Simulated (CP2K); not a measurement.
# H2 (SMILES [H][H]) at PM3

What is the vertical singlet–triplet gap of H2 at PM3? 

The results are computed with CP2K 2026.2.

7 further runs of the same task are left out: 4 that didn't finish, 3 set aside as unsound or not needed.

**1. The system as given**

H2 has 2 atoms, charge 0, and is taken as a singlet. SMILES: `[H][H]`. The shape is that of a PBE0-D4/def2-TZVP optimisation.

Bond lengths: H1–H2 0.746 Å.

**2. The energy at PM3**

Input file gas.inp:

```
&FORCE_EVAL
  METHOD QS
  &DFT
    &QS
      METHOD PM3
      EPS_DEFAULT 1.0E-10
      &SE
        &COULOMB
          CUTOFF [angstrom] 50
          RC_RANGE [angstrom] 0
        &END COULOMB
        &EXCHANGE
          CUTOFF [angstrom] 50
          RC_RANGE [angstrom] 0
        &END EXCHANGE
      &END SE
    &END QS
    &POISSON
      PERIODIC NONE
      POISSON_SOLVER ANALYTIC
    &END POISSON
    &SCF
      SCF_GUESS ATOMIC
      EPS_SCF 1.0E-07
      MAX_SCF 100
      ADDED_MOS 2
      &DIAGONALIZATION
        ALGORITHM STANDARD
      &END DIAGONALIZATION
      &MIXING
        METHOD DIRECT_P_MIXING
        ALPHA 0.4
      &END MIXING
    &END SCF
    &PRINT
      &MOMENTS
        PERIODIC F
        REFERENCE COM
        MAX_MOMENT 1
      &END MOMENTS
      &MO ON
        ENERGIES T
        OCCUPATION_NUMBERS T
        NDIGITS 6
        &EACH
          QS_SCF 0
        &END EACH
        ADD_LAST NUMERIC
      &END MO
      &HIRSHFELD OFF
      &END HIRSHFELD
    &END PRINT
  &END DFT
  # atoms, cell and kinds
  &SUBSYS
    # box in angstrom
    &CELL
      ABC 10.6 10.2 10.3
      PERIODIC NONE
    &END CELL
    &COORD
      H      0.319300    -0.099200     0.165500
      H     -0.319300     0.099200    -0.165500
    &END COORD
    &TOPOLOGY
      &CENTER_COORDINATES
      &END CENTER_COORDINATES
    &END TOPOLOGY
  &END SUBSYS
&END FORCE_EVAL

&GLOBAL
  PROJECT gas
  RUN_TYPE ENERGY
  PRINT_LEVEL MEDIUM
&END GLOBAL
```

On the command line:

```
OMP_NUM_THREADS=1 cp2k.psmp -i gas.inp -o gas.out
```

Standard output:

```text
CP2K| version string:                                       CP2K version 2026.2
[...]
 GLOBAL| Method name                                                        CP2K
[...]
 GLOBAL| Run type                                                         ENERGY
[...]
 *** WARNING in qs_environment.F:2210 :: More added MOs requested than     ***
 *** available. The full set of unoccupied MOs will be used. Use           ***
 *** 'ADDED_MOS -1' to always use all available MOs and to get rid of this ***
[...]
                             - Atoms:                                          2
[...]
                             - Spherical basis functions:                      2
[...]
 Number of electrons:                                                          2
[...]
     1 P_Mix/Diag. 0.40E+00    0.0     1.00000000        -0.6157035747 -6.16E-01
[...]
     8 DIIS/Diag.  0.00E+00    0.0     0.0000E+00        -1.1468481758 -3.44E-02
  *** SCF run converged in     8 steps ***
  Core-core repulsion energy [eV]:                             13.73659893401056
  Core Hamiltonian energy [eV]:                               -34.72921799842447
  Two-electron integral energy [eV]:                          -20.42941374468303
  Electronic energy [eV]:                                     -44.94392487076598
  Total energy [eV]:                                          -31.20732593675542
  Atomic reference energy [eV]:                                30.66535476014501
  Heat of formation [kcal/mol]:                               -12.49815323196115
[...]
 SE_DIPOLE| Moment [Debye]          0.00000000       0.00000000       0.00000000
 SE_DIPOLE| Derivative [a.u.]       0.00000000       0.00000000       0.00000000
 ENERGY| Total FORCE_EVAL ( QS ) energy [hartree]             -1.146848175795232
[...]
```

It took 0.93 s on 1 thread of Intel Xeon Platinum 8488C (Sapphire Rapids), shared host; peak memory 0.18 GiB.

**3. The triplet**

Input file run.inp:

```
&GLOBAL
  PROJECT run
  RUN_TYPE ENERGY
  PRINT_LEVEL MEDIUM
&END GLOBAL
&FORCE_EVAL
  METHOD QS
  &DFT
    MULTIPLICITY 3
    UKS T
    &QS
      METHOD PM3
      EPS_DEFAULT 1.0E-10
      &SE
        &COULOMB
          CUTOFF [angstrom] 50
          RC_RANGE [angstrom] 0
        &END COULOMB
        &EXCHANGE
          CUTOFF [angstrom] 50
          RC_RANGE [angstrom] 0
        &END EXCHANGE
      &END SE
    &END QS
    ! cluster boundary conditions
    &POISSON
      PERIODIC NONE
      POISSON_SOLVER ANALYTIC
    &END POISSON
    &SCF
      SCF_GUESS ATOMIC
      EPS_SCF 1.0E-07
      MAX_SCF 100
      ADDED_MOS 2
      &DIAGONALIZATION
        ALGORITHM STANDARD
      &END DIAGONALIZATION
      &MIXING
        METHOD DIRECT_P_MIXING
        ALPHA 0.4
      &END MIXING
    &END SCF
    ! extra output
    &PRINT
      &MOMENTS
        PERIODIC F
        REFERENCE COM
        MAX_MOMENT 1
      &END MOMENTS
      &MO ON
        ENERGIES T
        OCCUPATION_NUMBERS T
        NDIGITS 6
        &EACH
          QS_SCF 0
        &END EACH
        ADD_LAST NUMERIC
      &END MO
      &HIRSHFELD OFF
      &END HIRSHFELD
    &END PRINT
  &END DFT
  ! atoms, cell and kinds
  &SUBSYS
    ! box in angstrom
    &CELL
      ABC 10.6 10.2 10.3
      PERIODIC NONE
    &END CELL
    &COORD
      H      0.319300    -0.099200     0.165500
      H     -0.319300     0.099200    -0.165500
    &END COORD
    &TOPOLOGY
      &CENTER_COORDINATES
      &END CENTER_COORDINATES
    &END TOPOLOGY
  &END SUBSYS
&END FORCE_EVAL
```

On the command line:

```
OMP_NUM_THREADS=1 cp2k.psmp run.inp > run.out
```

Standard output:

```text
CP2K| version string:                                       CP2K version 2026.2
[...]
 GLOBAL| Method name                                                        CP2K
[...]
 GLOBAL| Run type                                                         ENERGY
[...]
 *** WARNING in qs_environment.F:2210 :: More added MOs requested than     ***
 *** available. The full set of unoccupied MOs will be used. Use           ***
 *** 'ADDED_MOS -1' to always use all available MOs and to get rid of this ***
[...]
                             - Atoms:                                          2
[...]
                             - Spherical basis functions:                      2
[...]
 Number of electrons:                                                          2
[...]
     1 P_Mix/Diag. 0.40E+00    0.0     0.50000000        -0.2992360677 -2.99E-01
[...]
     7 DIIS/Diag.  0.00E+00    0.0     0.0000E+00        -0.8875421567 -3.80E-02
  *** SCF run converged in     7 steps ***
  Core-core repulsion energy [eV]:                             13.73659893401056
  Core Hamiltonian energy [eV]:                               -26.14664199999999
  Two-electron integral energy [eV]:                          -23.48241449645535
  Electronic energy [eV]:                                     -37.88784924822767
  Total energy [eV]:                                          -24.15125031421710
  Atomic reference energy [eV]:                                30.66535476014501
  Heat of formation [kcal/mol]:                               150.21882905911636
[...]
 SE_DIPOLE| Moment [Debye]          0.00000000       0.00000000       0.00000000
 SE_DIPOLE| Derivative [a.u.]       0.00000000       0.00000000       0.00000000
 ENERGY| Total FORCE_EVAL ( QS ) energy [hartree]             -0.887542156677126
[...]
```

Wall time 1 s (1 thread of Intel Xeon Platinum 8488C (Sapphire Rapids), shared host); peak memory 0.19 GiB.

**4. Summary of results**

At PM3:

```
                                        quantity           value
                           singlet: total energy     -1.14685 Eh
                          singlet: dipole moment          0.00 D
                            singlet: HOMO energy       -15.47 eV
                            singlet: LUMO energy         4.11 eV
                          singlet: HOMO–LUMO gap        19.58 eV
                      singlet: heat of formation  -12.5 kcal/mol
                           triplet: total energy     -0.88754 Eh
                          triplet: dipole moment          0.00 D
  triplet: HOMO energy (as the program lists it)        -9.40 eV
                      triplet: heat of formation  150.2 kcal/mol
vertical energy of the triplet above the singlet        7.056 eV
```

**Reading.** At this shape the triplet lies 7.06 eV (681 kJ/mol) above the singlet.
